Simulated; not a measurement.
# LaSb: the cost of one run

Program: an electronic-structure code. Level of theory: reference: DFT, HSE06, plane waves, PAW. These are calculated values, not measurements.

## Step 1: The system as given

The structure is cubic, space group Fm-3m (No. 225). Conventional cell: a = 6.563 Å, b = 6.563 Å, c = 6.563 Å, α = 90.00°, β = 90.00°, γ = 90.00°. Around La (site symmetry m-3m) lie 6 Sb at 3.28 Å. Sb (site symmetry m-3m) is surrounded by 6 La at 3.28 Å.

Coordinates:

```xyz
2
Lattice="0.0000 3.2814 3.2814 3.2814 0.0000 3.2814 3.2814 3.2814 0.0000" Properties=species:S:1:pos:R:3 pbc="T T T"
La    0.0000    0.0000    0.0000
Sb    3.2814    3.2814    3.2814
```

## Step 2: The reference run

input.yaml reads:

```yaml
crystal:
  lattice:
    - [0.0, 3.2813849985, 3.2813849985]
    - [3.2813849985, 0.0, 3.2813849985]
    - [3.2813849985, 3.2813849985, 0.0]
  atoms:
    - { symbol: La, position: [0.0, 0.0, 0.0] }
    - { symbol: Sb, position: [0.5, 0.5, 0.5] }
kpoints:
  mp_grid: { grid: [4, 4, 4] }
hamiltonian:
  xc: hse06
scf:
  occupations: { method: fermi_dirac, width: 0.02 }
  n_extra_bands: 4
output:
  forces: true
  stress: true
  eigenvalues: true
```

On the command line:

```console
dft run input.yaml --threads 4 --pin off --max-ram 3686MiB --backend cpu --events-out ev --progress --plain --runs-dir out
```

**Question.** How long does this run take on 4 threads of Arm Neoverse N1, shared host, and how much memory does it need?

About 20 s, with a peak of 1 GiB.
